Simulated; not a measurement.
# C2H5AlS2: geometry optimisation

Aim: relax C2H5AlS2 at this level.

The runs use an electronic-structure code; RKS PBE0-D4/def2-SVP.

## 1. The system as given

SMILES `[CH3][Al]1[CH2]S[S]1`, 10 atoms, charge 0, spin multiplicity 1.

Atoms are counted from 1 here; the program's logs count them from 0.

Bond lengths: C1–Al2 1.954 Å, C1–H6 1.110 Å, C1–H7 1.111 Å, C1–H8 1.109 Å, Al2–C3 1.978 Å, Al2–S5 2.203 Å, C3–S4 1.839 Å, C3–H9 1.111 Å, C3–H10 1.111 Å, S4–S5 2.186 Å. Angles: Al2–C1–H6 111.5°, Al2–C1–H7 110.6°, Al2–C1–H8 111.7°, H6–C1–H7 107.1°, H6–C1–H8 108.2°, H7–C1–H8 107.6°, C1–Al2–C3 137.2°, C1–Al2–S5 131.1°, C3–Al2–S5 91.7°, Al2–C3–S4 93.5°, Al2–C3–H9 116.3°, Al2–C3–H10 116.3°, S4–C3–H9 110.5°, S4–C3–H10 110.4°, H9–C3–H10 108.8°, C3–S4–S5 96.2°, Al2–S5–S4 78.7°.

As a file:

```xyz
10

C    -1.8242   -0.7024   -0.0531
Al   -0.1192    0.2288   -0.2637
C     1.7020    0.1143    0.5004
S     2.3270    1.5326   -0.4893
S     0.4521    1.9300   -1.5406
H    -1.6850   -1.8028   -0.0090
H    -2.3212   -0.3980    0.8930
H    -2.5209   -0.4748   -0.8859
H     1.7940    0.3268    1.5865
H     2.2783   -0.8055    0.2647
```

## 2. Relaxation

Contents of input.yaml:

```yaml
crystal:
  periodic: [false, false, false]
  atoms:
    - { symbol: C, position_ang: [-1.82419, -0.702392, -0.053103] }
    - { symbol: Al, position_ang: [-0.119156, 0.228764, -0.263699] }
    - { symbol: C, position_ang: [1.702006, 0.114253, 0.500369] }
    - { symbol: S, position_ang: [2.326998, 1.532623, -0.489258] }
    - { symbol: S, position_ang: [0.452102, 1.930029, -1.540605] }
    - { symbol: H, position_ang: [-1.684999, -1.802846, -0.009041] }
    - { symbol: H, position_ang: [-2.321152, -0.39798, 0.892983] }
    - { symbol: H, position_ang: [-2.520913, -0.47475, -0.88587] }
    - { symbol: H, position_ang: [1.793975, 0.326828, 1.586524] }
    - { symbol: H, position_ang: [2.278329, -0.805529, 0.264701] }
basis:
  gaussian: { orbitals: def2-SVP }
hamiltonian:
  xc: pbe0
  dispersion: d4
output:
  forces: true
relax:
  f_tol: 0.003
  max_steps: 120
```

Launch:

```console
dft run input.yaml --threads 1 --pin off --max-ram 2560MiB --backend cpu --events-out ev --progress --plain --runs-dir out
```

Output:

```text
Warning: RAYON_NUM_THREADS=1 ignored (pool sized by the plan → 1); use --threads N
The last accepted step is kept in <dir> (removed where the run ends without a failure and the disk answers)
Engine: dft, aarch64-unknown-linux-gnu
Functional definition: PBE0
  parameter a = 0.25
  parameter kappa = 0.804
  parameter beta = 0.06672455060314922
  exchange = (1 - a)*pbe_x(kappa = kappa, mu = beta*pi^2/3) + a*exact_x
  correlation = pbe_c(beta = beta)
1113 factors; integrals over basis functions are off by at most 4.0e-4 eV
mean field evaluation 1: about -30393.0581 eV, gradient 5.5e1 eV
mean field evaluation 2: about -30389.4805 eV, gradient 6.3e1 eV
mean field evaluation 4: about -30400.6042 eV, gradient 3.1e0 eV
mean field evaluation 8: about -30400.6546 eV, gradient 4.3e-2 eV
mean field evaluation 16: about -30400.6546 eV, gradient 9.9e-6 eV
mean field -30400.65455649 eV, -1117.2034486472 hartree, gradient 9.9e-6 eV, S^2 0.000000; 0 other end points of the search recorded, 0 dependent functions left out
the calculation of the forces begins
reference -30400.65458472 eV, -1117.2034496847 hartree; 31, 31 occupied and 76, 76 virtual orbitals, 1113 factors
relax step   1: F+E_penalty+E_count = -30400.88366261 eV  Δ(F+E_penalty+E_count) = +0.000e0 eV  max|allowed force component| = 3.288e-1 eV/Å  Δτ_max = 0.0000 Å  (27 SCF iters, accepted)
these checks for a lower state are left out or cut short: starts, cluster_reference, orbital_swaps, neighbouring_geometries, increment
1113 factors; integrals over basis functions are off by at most 3.9e-4 eV
mean field -30400.66880310 eV, -1117.2039722007 hartree, gradient 4.8e-6 eV, S^2 0.000000; 0 other end points of the search recorded, 0 dependent functions left out
the calculation of the forces begins
reference -30400.66883130 eV, -1117.2039732368 hartree; 31, 31 occupied and 76, 76 virtual orbitals, 1113 factors
relax step   2: F+E_penalty+E_count = -30400.89866518 eV  Δ(F+E_penalty+E_count) = -1.500e-2 eV  max|allowed force component| = 2.269e-1 eV/Å  Δτ_max = 0.0249 Å  (30 SCF iters, accepted)
these checks for a lower state are left out or cut short: starts, cluster_reference, orbital_swaps, neighbouring_geometries, increment
1113 factors; integrals over basis functions are off by at most 3.9e-4 eV
mean field -30400.67028835 eV, -1117.2040267823 hartree, gradient 4.5e-6 eV, S^2 0.000000; 0 other end points of the search recorded, 0 dependent functions left out
the calculation of the forces begins
reference -30400.67031654 eV, -1117.2040278184 hartree; 31, 31 occupied and 76, 76 virtual orbitals, 1113 factors
relax step   3: F+E_penalty+E_count = -30400.90065078 eV  Δ(F+E_penalty+E_count) = -1.986e-3 eV  max|allowed force component| = 7.917e-2 eV/Å  Δτ_max = 0.0216 Å  (30 SCF iters, accepted)
these checks for a lower state are left out or cut short: starts, cluster_reference, orbital_swaps, neighbouring_geometries, increment
1113 factors; integrals over basis functions are off by at most 3.9e-4 eV
mean field evaluation 32: about -30400.6704 eV, gradient 3.6e-1 eV
mean field -30400.67081277 eV, -1117.2040460547 hartree, gradient 1.4e-5 eV, S^2 0.000000; 0 other end points of the search recorded, 0 dependent functions left out
the calculation of the forces begins
reference -30400.67084097 eV, -1117.2040470907 hartree; 31, 31 occupied and 76, 76 virtual orbitals, 1113 factors
relax step   4: F+E_penalty+E_count = -30400.90111154 eV  Δ(F+E_penalty+E_count) = -4.608e-4 eV  max|allowed force component| = 2.202e-2 eV/Å  Δτ_max = 0.0073 Å  (24 SCF iters, accepted)
these checks for a lower state are left out or cut short: starts, cluster_reference, orbital_swaps, neighbouring_geometries, increment
1113 factors; integrals over basis functions are off by at most 3.9e-4 eV
mean field -30400.67088489 eV, -1117.2040487048 hartree, gradient 1.8e-5 eV, S^2 0.000000; 0 other end points of the search recorded, 0 dependent functions left out
the calculation of the forces begins
reference -30400.67091308 eV, -1117.2040497410 hartree; 31, 31 occupied and 76, 76 virtual orbitals, 1113 factors
relax step   5: F+E_penalty+E_count = -30400.90117371 eV  Δ(F+E_penalty+E_count) = -6.217e-5 eV  max|allowed force component| = 8.175e-3 eV/Å  Δτ_max = 0.0066 Å  (23 SCF iters, accepted)
these checks for a lower state are left out or cut short: starts, cluster_reference, orbital_swaps, neighbouring_geometries, increment
1113 factors; integrals over basis functions are off by at most 3.9e-4 eV
mean field -30400.67105833 eV, -1117.2040550786 hartree, gradient 4.7e-6 eV, S^2 0.000000; 0 other end points of the search recorded, 0 dependent functions left out
the calculation of the forces begins
reference -30400.67108655 eV, -1117.2040561159 hartree; 31, 31 occupied and 76, 76 virtual orbitals, 1113 factors
relax step   6: F+E_penalty+E_count = -30400.90133063 eV  Δ(F+E_penalty+E_count) = -1.569e-4 eV  max|allowed force component| = 2.587e-2 eV/Å  Δτ_max = 0.0320 Å  (29 SCF iters, accepted)
these checks for a lower state are left out or cut short: starts, cluster_reference, orbital_swaps, neighbouring_geometries, increment
1113 factors; integrals over basis functions are off by at most 3.9e-4 eV
mean field -30400.67116381 eV, -1117.2040589552 hartree, gradient 4.6e-6 eV, S^2 0.000000; 0 other end points of the search recorded, 0 dependent functions left out
the calculation of the forces begins
reference -30400.67119206 eV, -1117.2040599932 hartree; 31, 31 occupied and 76, 76 virtual orbitals, 1113 factors
relax step   7: F+E_penalty+E_count = -30400.90143578 eV  Δ(F+E_penalty+E_count) = -1.051e-4 eV  max|allowed force component| = 2.824e-2 eV/Å  Δτ_max = 0.0211 Å  (31 SCF iters, accepted)
these checks for a lower state are left out or cut short: starts, cluster_reference, orbital_swaps, neighbouring_geometries, increment
1113 factors; integrals over basis functions are off by at most 3.9e-4 eV
mean field -30400.67129041 eV, -1117.2040636075 hartree, gradient 4.8e-6 eV, S^2 0.000000; 0 other end points of the search recorded, 0 dependent functions left out
the calculation of the forces begins
reference -30400.67131871 eV, -1117.2040646475 hartree; 31, 31 occupied and 76, 76 virtual orbitals, 1113 factors
relax step   8: F+E_penalty+E_count = -30400.90156512 eV  Δ(F+E_penalty+E_count) = -1.293e-4 eV  max|allowed force component| = 5.867e-2 eV/Å  Δτ_max = 0.0459 Å  (29 SCF iters, accepted)
these checks for a lower state are left out or cut short: starts, cluster_reference, orbital_swaps, neighbouring_geometries, increment
1113 factors; integrals over basis functions are off by at most 3.9e-4 eV
mean field evaluation 64: about -30400.6494 eV, gradient 4.1e-1 eV
mean field -30400.67139478 eV, -1117.2040674431 hartree, gradient 1.7e-5 eV, S^2 0.000000; 0 other end points of the search recorded, 0 dependent functions left out
the calculation of the forces begins
reference -30400.67142308 eV, -1117.2040684831 hartree; 31, 31 occupied and 76, 76 virtual orbitals, 1113 factors
relax step   9: F+E_penalty+E_count = -30400.90166629 eV  Δ(F+E_penalty+E_count) = -1.012e-4 eV  max|allowed force component| = 4.251e-2 eV/Å  Δτ_max = 0.0082 Å  (25 SCF iters, accepted)
these checks for a lower state are left out or cut short: starts, cluster_reference, orbital_swaps, neighbouring_geometries, increment
1113 factors; integrals over basis functions are off by at most 3.9e-4 eV
mean field -30400.67154180 eV, -1117.2040728458 hartree, gradient 9.3e-6 eV, S^2 0.000000; 0 other end points of the search recorded, 0 dependent functions left out
the calculation of the forces begins
reference -30400.67157011 eV, -1117.2040738862 hartree; 31, 31 occupied and 76, 76 virtual orbitals, 1113 factors
relax step  10: F+E_penalty+E_count = -30400.90182495 eV  Δ(F+E_penalty+E_count) = -1.587e-4 eV  max|allowed force component| = 1.810e-3 eV/Å  Δτ_max = 0.0097 Å  (26 SCF iters, accepted)
these checks for a lower state are left out or cut short: starts, cluster_reference, orbital_swaps, neighbouring_geometries, increment
1113 factors; integrals over basis functions are off by at most 3.9e-4 eV
mean field -30400.67160224 eV, -1117.2040750669 hartree, gradient 4.5e-6 eV, S^2 0.000000; 0 other end points of the search recorded, 0 dependent functions left out
the calculation of the forces begins
reference -30400.67163057 eV, -1117.2040761080 hartree; 31, 31 occupied and 76, 76 virtual orbitals, 1113 factors
relax step  11: F+E_penalty+E_count = -30400.90188564 eV  Δ(F+E_penalty+E_count) = -6.069e-5 eV  max|allowed force component| = 2.431e-3 eV/Å  Δτ_max = 0.0192 Å  (30 SCF iters, accepted)
these checks for a lower state are left out or cut short: starts, cluster_reference, orbital_swaps, neighbouring_geometries, increment
1113 factors; integrals over basis functions are off by at most 4.0e-4 eV
mean field -30400.67143700 eV, -1117.2040689945 hartree, gradient 5.1e-6 eV, S^2 0.000000; 0 other end points of the search recorded, 0 dependent functions left out
the calculation of the forces begins
reference -30400.67146538 eV, -1117.2040700374 hartree; 31, 31 occupied and 76, 76 virtual orbitals, 1113 factors
relax step  12: F+E_penalty+E_count = -30400.90171432 eV  Δ(F+E_penalty+E_count) = +1.713e-4 eV  max|allowed force component| = 7.417e-2 eV/Å  Δτ_max = 0.0687 Å  (29 SCF iters, rejected (line search))
these checks for a lower state are left out or cut short: starts, cluster_reference, orbital_swaps, neighbouring_geometries, increment
1113 factors; integrals over basis functions are off by at most 3.9e-4 eV
mean field evaluation 96: about -30400.6717 eV, gradient 4.7e-6 eV
mean field -30400.67166805 eV, -1117.2040774857 hartree, gradient 4.7e-6 eV, S^2 0.000000; 0 other end points of the search recorded, 0 dependent functions left out
the calculation of the forces begins
reference -30400.67169641 eV, -1117.2040785277 hartree; 31, 31 occupied and 76, 76 virtual orbitals, 1113 factors
relax step  13: F+E_penalty+E_count = -30400.90194815 eV  Δ(F+E_penalty+E_count) = -6.252e-5 eV  max|allowed force component| = 7.261e-3 eV/Å  Δτ_max = 0.0287 Å  (29 SCF iters, accepted)
these checks for a lower state are left out or cut short: starts, cluster_reference, orbital_swaps, neighbouring_geometries, increment
1113 factors; integrals over basis functions are off by at most 3.9e-4 eV
mean field -30400.67167872 eV, -1117.2040778777 hartree, gradient 4.6e-6 eV, S^2 0.000000; 0 other end points of the search recorded, 0 dependent functions left out
the calculation of the forces begins
reference -30400.67170709 eV, -1117.2040789203 hartree; 31, 31 occupied and 76, 76 virtual orbitals, 1113 factors
relax step  14: F+E_penalty+E_count = -30400.90195661 eV  Δ(F+E_penalty+E_count) = -8.456e-6 eV  max|allowed force component| = 2.235e-2 eV/Å  Δτ_max = 0.0256 Å  (31 SCF iters, accepted)
these checks for a lower state are left out or cut short: starts, cluster_reference, orbital_swaps, neighbouring_geometries, increment
1113 factors; integrals over basis functions are off by at most 3.9e-4 eV
mean field -30400.67169588 eV, -1117.2040785081 hartree, gradient 6.4e-5 eV, S^2 0.000000; 0 other end points of the search recorded, 0 dependent functions left out
the calculation of the forces begins
reference -30400.67172425 eV, -1117.2040795507 hartree; 31, 31 occupied and 76, 76 virtual orbitals, 1113 factors
relax step  15: F+E_penalty+E_count = -30400.90197596 eV  Δ(F+E_penalty+E_count) = -1.935e-5 eV  max|allowed force component| = 7.952e-3 eV/Å  Δτ_max = 0.0025 Å  (21 SCF iters, accepted)
these checks for a lower state are left out or cut short: starts, cluster_reference, orbital_swaps, neighbouring_geometries, increment
1113 factors; integrals over basis functions are off by at most 3.9e-4 eV
mean field -30400.67169929 eV, -1117.2040786334 hartree, gradient 1.5e-5 eV, S^2 0.000000; 0 other end points of the search recorded, 0 dependent functions left out
the calculation of the forces begins
reference -30400.67172766 eV, -1117.2040796760 hartree; 31, 31 occupied and 76, 76 virtual orbitals, 1113 factors
relax step  16: F+E_penalty+E_count = -30400.90197994 eV  Δ(F+E_penalty+E_count) = -3.979e-6 eV  max|allowed force component| = 4.954e-3 eV/Å  Δτ_max = 0.0045 Å  (23 SCF iters, accepted)
these checks for a lower state are left out or cut short: starts, cluster_reference, orbital_swaps, neighbouring_geometries, increment
1113 factors; integrals over basis functions are off by at most 3.9e-4 eV
mean field -30400.67170831 eV, -1117.2040789652 hartree, gradient 1.1e-5 eV, S^2 0.000000; 0 other end points of the search recorded, 0 dependent functions left out
the calculation of the forces begins
reference -30400.67173669 eV, -1117.2040800079 hartree; 31, 31 occupied and 76, 76 virtual orbitals, 1113 factors
relax step  17: F+E_penalty+E_count = -30400.90198895 eV  Δ(F+E_penalty+E_count) = -9.014e-6 eV  max|allowed force component| = 1.733e-3 eV/Å  Δτ_max = 0.0061 Å  (23 SCF iters, accepted)
these checks for a lower state are left out or cut short: starts, cluster_reference, orbital_swaps, neighbouring_geometries, increment
1113 factors; integrals over basis functions are off by at most 3.9e-4 eV
mean field -30400.67170991 eV, -1117.2040790239 hartree, gradient 1.4e-5 eV, S^2 0.000000; 0 other end points of the search recorded, 0 dependent functions left out
the calculation of the forces begins
reference -30400.67173829 eV, -1117.2040800667 hartree; 31, 31 occupied and 76, 76 virtual orbitals, 1113 factors
relax step  18: F+E_penalty+E_count = -30400.90199116 eV  Δ(F+E_penalty+E_count) = -2.209e-6 eV  max|allowed force component| = 8.106e-4 eV/Å  Δτ_max = 0.0063 Å  (23 SCF iters, accepted)
1113 factors; integrals over basis functions are off by at most 3.9e-4 eV
mean field evaluation 128: about -30392.9299 eV, gradient 5.6e1 eV
mean field -30400.67170991 eV, -1117.2040790239 hartree, gradient 1.4e-5 eV, S^2 0.000000; 1 other end points of the search recorded, 0 dependent functions left out
the calculation of the forces begins
reference -30400.67173829 eV, -1117.2040800667 hartree; 31, 31 occupied and 76, 76 virtual orbitals, 1113 factors
Total energy: -30400.90201953 eV, -1117.2125427464 hartree
Atom 0 at    -1.815104    -0.699362    -0.054007 Å, force    -0.000811    -0.000427     0.000345 eV/Å
Atom 1 at    -0.118415     0.219185    -0.271990 Å, force    -0.000182     0.000780     0.000514 eV/Å
Atom 2 at     1.677139     0.146423     0.525475 Å, force     0.000493    -0.000074    -0.000166 eV/Å
Atom 3 at     2.329997     1.486641    -0.528136 Å, force    -0.000248    -0.000379     0.000298 eV/Å
Atom 4 at     0.498037     1.834002    -1.609686 Å, force    -0.000022    -0.000262    -0.000231 eV/Å
Atom 5 at    -1.706396    -1.781833    -0.234766 Å, force    -0.000147     0.000450    -0.000087 eV/Å
Atom 6 at    -2.200904    -0.581301     0.972407 Å, force     0.000602    -0.000025    -0.000678 eV/Å
Atom 7 at    -2.579423    -0.315907    -0.748180 Å, force     0.000475    -0.000213     0.000188 eV/Å
Atom 8 at     1.750864     0.424131     1.589861 Å, force    -0.000241    -0.000126    -0.000144 eV/Å
Atom 9 at     2.247206    -0.782979     0.362022 Å, force     0.000080     0.000278    -0.000039 eV/Å
Dipole moment:    -0.382236    -0.538013     0.374228 e Å
```

Wall time 98 s (1 thread of Arm Neoverse V2, shared host); peak memory 0.24 GiB.

Along the way:

```csv
step,energy from step 1 (eV),largest force component (eV/Å)
1,0.0000,0.3288
2,-0.0150,0.2269
3,-0.0170,0.0792
4,-0.0174,0.0220
5,-0.0175,0.0082
6,-0.0177,0.0259
7,-0.0178,0.0282
8,-0.0179,0.0587
9,-0.0180,0.0425
10,-0.0182,0.0018
11,-0.0182,0.0024
12,-0.0181,0.0742
13,-0.0183,0.0073
14,-0.0183,0.0224
15,-0.0183,0.0080
16,-0.0183,0.0050
17,-0.0183,0.0017
18,-0.0183,0.0008
```

Distances of close pairs at the start and the end, largest changes first:

```csv
bond,before (Å),after (Å),change (Å)
S4–S5,2.186,2.156,-0.030
Al2–S5,2.203,2.186,-0.017
C3–S4,1.839,1.826,-0.013
C1–Al2,1.954,1.942,-0.012
Al2–C3,1.978,1.966,-0.012
C1–H7,1.111,1.103,-0.008
C3–H10,1.111,1.102,-0.008
C3–H9,1.111,1.102,-0.008
```

## 3. Results

| quantity | value |
| --- | --- |
| energy gained | 0.0183 eV |
| root mean square move | 0.141 Å |
| dipole moment | 3.64 D |

**Reading.** Bond lengths: C1–Al2 1.942 Å, C1–H6 1.103 Å, C1–H7 1.103 Å, C1–H8 1.101 Å, Al2–C3 1.966 Å, Al2–S5 2.186 Å, C3–S4 1.826 Å, C3–H9 1.102 Å, C3–H10 1.102 Å, S4–S5 2.156 Å. Angles: Al2–C1–H6 111.1°, Al2–C1–H7 111.1°, Al2–C1–H8 111.8°, H6–C1–H7 107.0°, H6–C1–H8 107.9°, H7–C1–H8 107.9°, C1–Al2–C3 137.3°, C1–Al2–S5 131.7°, C3–Al2–S5 91.0°, Al2–C3–S4 93.7°, Al2–C3–H9 116.3°, Al2–C3–H10 116.3°, S4–C3–H9 110.4°, S4–C3–H10 110.4°, H9–C3–H10 108.7°, C3–S4–S5 96.0°, Al2–S5–S4 79.3°. No frequencies were computed here.
